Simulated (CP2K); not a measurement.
**SiH2OF2 (SMILES O[SiH](F)F): AM1**

What is the vertical ionisation energy of SiH2OF2 at AM1? 

The calculation is run with CP2K 2026.2.

6 further runs of the same task are left out: 1 that didn't finish, 5 set aside as unsound or not needed. Runs told in other sessions of the task aren't counted.

### 1 The system as given

SiH2OF2 has 6 atoms, charge 0, and is taken as a singlet. As SMILES, `O[SiH](F)F`. The shape is that of a PBE0-D4/def2-TZVP optimisation. This is one conformer, not always the lowest.

Bond lengths: O1–Si2 1.614 Å, Si2–F3 1.584 Å, Si2–F4 1.584 Å, O1–H5 0.958 Å, Si2–H6 1.463 Å. Angles: O1–Si2–F3 111.2°, O1–Si2–F4 111.2°, F3–Si2–F4 105.5°, O1–Si2–H6 108.6°, F3–Si2–H6 110.2°, F4–Si2–H6 110.2°, Si2–O1–H5 120.9°.

### 2 The energy at AM1

The input, molecule.xyz:

```xyz
6

O      0.027700     1.137900    -0.556400
Si     0.121400    -0.236200     0.285200
F      0.731800    -1.405100    -0.592400
F     -1.315500    -0.739700     0.722100
H     -0.477400     1.183000    -1.369500
H      0.954100    -0.003800     1.464900
```

The input, molecule.inp:

```
&GLOBAL
  PROJECT_NAME molecule
  RUN_TYPE ENERGY
  PRINT_LEVEL MEDIUM
&END GLOBAL
&FORCE_EVAL
  METHOD QUICKSTEP
  &DFT
    &QS
      METHOD AM1
      EPS_DEFAULT 1.0E-10
      &SE
        &COULOMB
          CUTOFF [angstrom] 50
          RC_RANGE [angstrom] 0
        &END COULOMB
        &EXCHANGE
          CUTOFF [angstrom] 50
          RC_RANGE [angstrom] 0
        &END EXCHANGE
      &END SE
    &END QS
    &POISSON
      PERIODIC NONE
      POISSON_SOLVER ANALYTIC
    &END POISSON
    &SCF
      SCF_GUESS ATOMIC
      EPS_SCF 1.0E-07
      MAX_SCF 100
      ADDED_MOS 2
      &DIAGONALIZATION
        ALGORITHM STANDARD
      &END DIAGONALIZATION
      &MIXING
        METHOD DIRECT_P_MIXING
        ALPHA 0.4
      &END MIXING
    &END SCF
    &PRINT
      &MOMENTS
        PERIODIC F
        REFERENCE COM
        MAX_MOMENT 1
      &END MOMENTS
      &MO ON
        ENERGIES T
        OCCUPATION_NUMBERS T
        NDIGITS 6
        &EACH
          QS_SCF 0
        &END EACH
        ADD_LAST NUMERIC
      &END MO
      &HIRSHFELD OFF
      &END HIRSHFELD
    &END PRINT
  &END DFT
  &SUBSYS
    &CELL
      ABC 18.3 18.6 18.8
      PERIODIC NONE
    &END CELL
    &TOPOLOGY
      COORD_FILE_NAME molecule.xyz
      COORD_FILE_FORMAT XYZ
      &CENTER_COORDINATES
      &END CENTER_COORDINATES
    &END TOPOLOGY
  &END SUBSYS
&END FORCE_EVAL
```

The run is started by

```bash
$ OMP_NUM_THREADS=1 cp2k.psmp -i molecule.inp > molecule.out 2>&1
```

What it wrote:

```text
CP2K| version string:                                       CP2K version 2026.2
[...]
 GLOBAL| Method name                                                        CP2K
[...]
 GLOBAL| Run type                                                         ENERGY
[...]
                             - Atoms:                                          6
[...]
                             - Spherical basis functions:                     18
[...]
 Number of electrons:                                                         26
[...]
     1 P_Mix/Diag. 0.40E+00    0.0     0.68355719       -47.5189998056 -4.75E+01
[...]
    18 DIIS/Diag.  0.34E-07    0.0     0.00000005       -51.7024782246 -2.13E-14
  *** SCF run converged in    18 steps ***
  Core-core repulsion energy [eV]:                           1599.94744674430967
  Core Hamiltonian energy [eV]:                             -2407.25424365581239
  Two-electron integral energy [eV]:                        -1199.17836878674143
  Electronic energy [eV]:                                   -3006.84342804918288
  Total energy [eV]:                                        -1406.89598130487320
  Atomic reference energy [eV]:                              1395.91524785438219
  Heat of formation [kcal/mol]:                              -253.22174902709165
[...]
 SE_DIPOLE| Moment [Debye]          0.22035933      -0.48581122       0.59571093
 SE_DIPOLE| Derivative [a.u.]       0.00000000       0.00000000       0.00000000
 ENERGY| Total FORCE_EVAL ( QS ) energy [hartree]            -51.702478224601442
[...]
```

Wall time 0.44 s (1 thread of Arm Neoverse N1, shared host); peak memory 0.24 GiB.

### 3 The doublet cation at the same level

molecule.xyz is that of step 2.

The input, molecule.inp:

```
&GLOBAL
    PROJECT molecule
    RUN_TYPE ENERGY
    PRINT_LEVEL MEDIUM
&END GLOBAL

&FORCE_EVAL
    METHOD QUICKSTEP
    &DFT
        CHARGE 1
        MULTIPLICITY 2
        LSD T
        &QS
            METHOD AM1
            EPS_DEFAULT 1.0E-10
            &SE
                &COULOMB
                    CUTOFF [angstrom] 50
                    RC_RANGE [angstrom] 0
                &END COULOMB
                &EXCHANGE
                    CUTOFF [angstrom] 50
                    RC_RANGE [angstrom] 0
                &END EXCHANGE
            &END SE
        &END QS
        &POISSON
            PERIODIC NONE
            POISSON_SOLVER ANALYTIC
        &END POISSON
        &SCF
            SCF_GUESS ATOMIC
            EPS_SCF 1.0E-07
            MAX_SCF 100
            ADDED_MOS 2
            &DIAGONALIZATION
                ALGORITHM STANDARD
            &END DIAGONALIZATION
            &MIXING
                METHOD DIRECT_P_MIXING
                ALPHA 0.4
            &END MIXING
        &END SCF
        &PRINT
            &MOMENTS
                PERIODIC F
                REFERENCE COM
                MAX_MOMENT 1
            &END MOMENTS
            &MO ON
                ENERGIES T
                OCCUPATION_NUMBERS T
                NDIGITS 6
                &EACH
                    QS_SCF 0
                &END EACH
                ADD_LAST NUMERIC
            &END MO
            &HIRSHFELD OFF
            &END HIRSHFELD
        &END PRINT
    &END DFT
    &SUBSYS
        &CELL
            ABC 18.3 18.6 18.8
            PERIODIC NONE
        &END CELL
        &TOPOLOGY
            COORD_FILE_NAME molecule.xyz
            COORD_FILE_FORMAT XYZ
            &CENTER_COORDINATES
            &END CENTER_COORDINATES
        &END TOPOLOGY
    &END SUBSYS
&END FORCE_EVAL
```

The run is started by

```bash
$ OMP_NUM_THREADS=1 cp2k.psmp -i molecule.inp > molecule.out 2>&1
```

What it wrote:

```text
CP2K| version string:                                       CP2K version 2026.2
[...]
 GLOBAL| Method name                                                        CP2K
[...]
 GLOBAL| Run type                                                         ENERGY
[...]
                             - Atoms:                                          6
[...]
                             - Spherical basis functions:                     18
[...]
 Number of electrons:                                                         13
[...]
     1 P_Mix/Diag. 0.40E+00    0.0     0.45394105       -46.8187663067 -4.68E+01
[...]
    24 DIIS/Diag.  0.12E-06    0.0     0.00000010       -51.2743250863 -6.54E-13
  *** SCF run converged in    24 steps ***
  Core-core repulsion energy [eV]:                           1599.94744674430967
  Core Hamiltonian energy [eV]:                             -2362.77737383391695
  Two-electron integral energy [eV]:                        -1264.83082963663583
  Electronic energy [eV]:                                   -2995.19278865223487
  Total energy [eV]:                                        -1395.24534190792497
  Atomic reference energy [eV]:                              1395.91524785438219
  Heat of formation [kcal/mol]:                                15.44839934512289
[...]
 SE_DIPOLE| Moment [Debye]         -1.90747270      -0.97498473      -2.47378313
 SE_DIPOLE| Derivative [a.u.]       0.00000000       0.00000000       0.00000000
 ENERGY| Total FORCE_EVAL ( QS ) energy [hartree]            -51.274325086254493
[...]
```

Run time: 0.46 s. Hardware: 1 thread of Arm Neoverse N1, shared host; peak memory 0.24 GiB.

### 4 What came out

Level: AM1.

| quantity | value |
| --- | --- |
| singlet SiH2OF2: total energy | -51.70248 Eh |
| singlet SiH2OF2: dipole moment | 0.80 D |
| singlet SiH2OF2: HOMO energy | -11.97 eV |
| singlet SiH2OF2: LUMO energy | 1.30 eV |
| singlet SiH2OF2: HOMO–LUMO gap | 13.27 eV |
| singlet SiH2OF2: heat of formation | -253.2 kcal/mol |
| doublet cation: total energy | -51.27433 Eh |
| doublet cation: HOMO energy (highest over α and β) | -19.21 eV |
| doublet cation: LUMO energy (lowest over α and β) | -11.35 eV |
| doublet cation: heat of formation | 15.4 kcal/mol |
| vertical ionisation energy (to the doublet cation) | 11.651 eV |

**Reading.** Removing an electron at fixed nuclei costs 11.65 eV (269 kcal/mol).
